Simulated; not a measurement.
Program: an electronic-structure code.

Input file:

```yaml
crystal:
  lattice:
    - [7.312873, 0.0, 0.0]
    - [0.0, 7.312873, 0.0]
    - [0.0, 0.0, 7.312873]
  atoms:
    - { symbol: Li, position: [-0.07637098, 0.10026928, 0.07337096] }
    - { symbol: Li, position: [0.44688961, 0.11758205, 0.11451622] }
    - { symbol: Li, position: [0.05184578, 0.64874598, -0.06256608] }
    - { symbol: Li, position: [0.18104489, -0.00355837, 0.36837001] }
    - { symbol: Li, position: [0.25482492, 0.26086951, 0.02793279] }
    - { symbol: Li, position: [0.48813516, 0.42863853, -0.03834218] }
    - { symbol: Li, position: [0.62976708, 0.20232607, 0.47561237] }
    - { symbol: Li, position: [0.87793771, 0.52129299, 0.23679031] }
    - { symbol: Li, position: [0.05952084, 0.73616303, 0.59485546] }
    - { symbol: Li, position: [0.3457941, 0.58750655, 0.2691626] }
    - { symbol: Li, position: [0.22624195, 0.31188128, 0.54212218] }
    - { symbol: Li, position: [0.57575538, 0.64468614, 0.59399528] }
    - { symbol: Li, position: [0.71576118, 0.8751319, 0.38785634] }
    - { symbol: Li, position: [0.81472418, 0.34979386, 0.73269188] }
    - { symbol: Li, position: [0.35561104, 0.89873898, 0.77680708] }
    - { symbol: Li, position: [0.65435705, 0.86870132, 0.95435594] }
basis:
  ecutwfc: 420.0
kpoints:
  mp_grid: { grid: [2, 2, 2] }
hamiltonian:
  xc: pbesol
scf:
  occupations: { method: fermi_dirac, width: 0.16 }
  lower_state_search: "off"
  max_iter: 76
md:
  timestep: 1
  n_steps: 25
  ensemble: nvt_langevin
  temperature: 100000.0
  initial_velocities: maxwell_boltzmann
  seed: 412973
  friction: 0.02
```

Launched with:

```bash
$ dft run input.yaml --threads 1 --pin off --max-ram 3072MiB --backend cpu --events-out ev --progress --plain --runs-dir out
```

Problem. What happens when this is run, and what is wrong with the input?

Solution. The starting temperature is far beyond what bonds survive. The program accepted the input, but its numbers aren't properties of this system. The run went to its last step.

```
md step     0: t =     0.00 fs  T = 93750.0 K  F+E_penalty+E_count = -3243.74732731 eV  E_kin = 193.889998 eV  (7 SCF iters)
md step     1: t =     1.00 fs  T = 97411.7 K  F+E_penalty+E_count = -3243.59579443 eV  E_kin = 201.463022 eV  (8 SCF iters)
md step     2: t =     2.00 fs  T = 101728.8 K  F+E_penalty+E_count = -3242.85354801 eV  E_kin = 210.391351 eV  (8 SCF iters)
md step     3: t =     3.00 fs  T = 98357.4 K  F+E_penalty+E_count = -3241.56979349 eV  E_kin = 203.418895 eV  (8 SCF iters)
md step     4: t =     4.00 fs  T = 90516.5 K  F+E_penalty+E_count = -3239.80618430 eV  E_kin = 187.202692 eV  (8 SCF iters)
md step     5: t =     5.00 fs  T = 90015.3 K  F+E_penalty+E_count = -3237.35958740 eV  E_kin = 186.166077 eV  (8 SCF iters)
md step     6: t =     6.00 fs  T = 90790.7 K  F+E_penalty+E_count = -3233.78610100 eV  E_kin = 187.769633 eV  (8 SCF iters)
md step     7: t =     7.00 fs  T = 91182.9 K  F+E_penalty+E_count = -3228.42888405 eV  E_kin = 188.580760 eV  (9 SCF iters)
md step     8: t =     8.00 fs  T = 82779.0 K  F+E_penalty+E_count = -3219.98557651 eV  E_kin = 171.200171 eV  (19 SCF iters)
md step     9: t =     9.00 fs  T = 87630.7 K  F+E_penalty+E_count = -3217.94835320 eV  E_kin = 181.234282 eV  (9 SCF iters)
md step    10: t =    10.00 fs  T = 89839.4 K  F+E_penalty+E_count = -3224.76468041 eV  E_kin = 185.802252 eV  (9 SCF iters)
md step    11: t =    11.00 fs  T = 93489.4 K  F+E_penalty+E_count = -3228.70827876 eV  E_kin = 193.351072 eV  (9 SCF iters)
md step    12: t =    12.00 fs  T = 99915.4 K  F+E_penalty+E_count = -3231.49774367 eV  E_kin = 206.641095 eV  (9 SCF iters)
md step    13: t =    13.00 fs  T = 99972.7 K  F+E_penalty+E_count = -3233.19975664 eV  E_kin = 206.759559 eV  (9 SCF iters)
md step    14: t =    14.00 fs  T = 114564.5 K  F+E_penalty+E_count = -3234.01744706 eV  E_kin = 236.937681 eV  (8 SCF iters)
md step    15: t =    15.00 fs  T = 106169.0 K  F+E_penalty+E_count = -3233.94576136 eV  E_kin = 219.574422 eV  (8 SCF iters)
md step    16: t =    16.00 fs  T = 101245.6 K  F+E_penalty+E_count = -3232.77814513 eV  E_kin = 209.392158 eV  (8 SCF iters)
md step    17: t =    17.00 fs  T = 94355.2 K  F+E_penalty+E_count = -3230.60998456 eV  E_kin = 195.141555 eV  (10 SCF iters)
md step    18: t =    18.00 fs  T = 95237.1 K  F+E_penalty+E_count = -3227.69500251 eV  E_kin = 196.965615 eV  (8 SCF iters)
md step    19: t =    19.00 fs  T = 88167.3 K  F+E_penalty+E_count = -3224.78817485 eV  E_kin = 182.344016 eV  (10 SCF iters)
md step    20: t =    20.00 fs  T = 93004.8 K  F+E_penalty+E_count = -3221.76769797 eV  E_kin = 192.348717 eV  (10 SCF iters)
md step    21: t =    21.00 fs  T = 91920.3 K  F+E_penalty+E_count = -3216.96250737 eV  E_kin = 190.105911 eV  (9 SCF iters)
md step    22: t =    22.00 fs  T = 92775.7 K  F+E_penalty+E_count = -3223.84613246 eV  E_kin = 191.875013 eV  (10 SCF iters)
md step    23: t =    23.00 fs  T = 99268.3 K  F+E_penalty+E_count = -3228.35963914 eV  E_kin = 205.302658 eV  (10 SCF iters)
md step    24: t =    24.00 fs  T = 97618.5 K  F+E_penalty+E_count = -3230.57990570 eV  E_kin = 201.890585 eV  (9 SCF iters)
md step    25: t =    25.00 fs  T = 97216.7 K  F+E_penalty+E_count = -3230.97402417 eV  E_kin = 201.059710 eV  (9 SCF iters)
```

The PBEsol dynamics run behind this (16 atoms in its input) took 3 min (wall time) on one thread of Arm Neoverse V1, with a peak memory of 0.53 GiB. The host was shared, and the program was a development build.
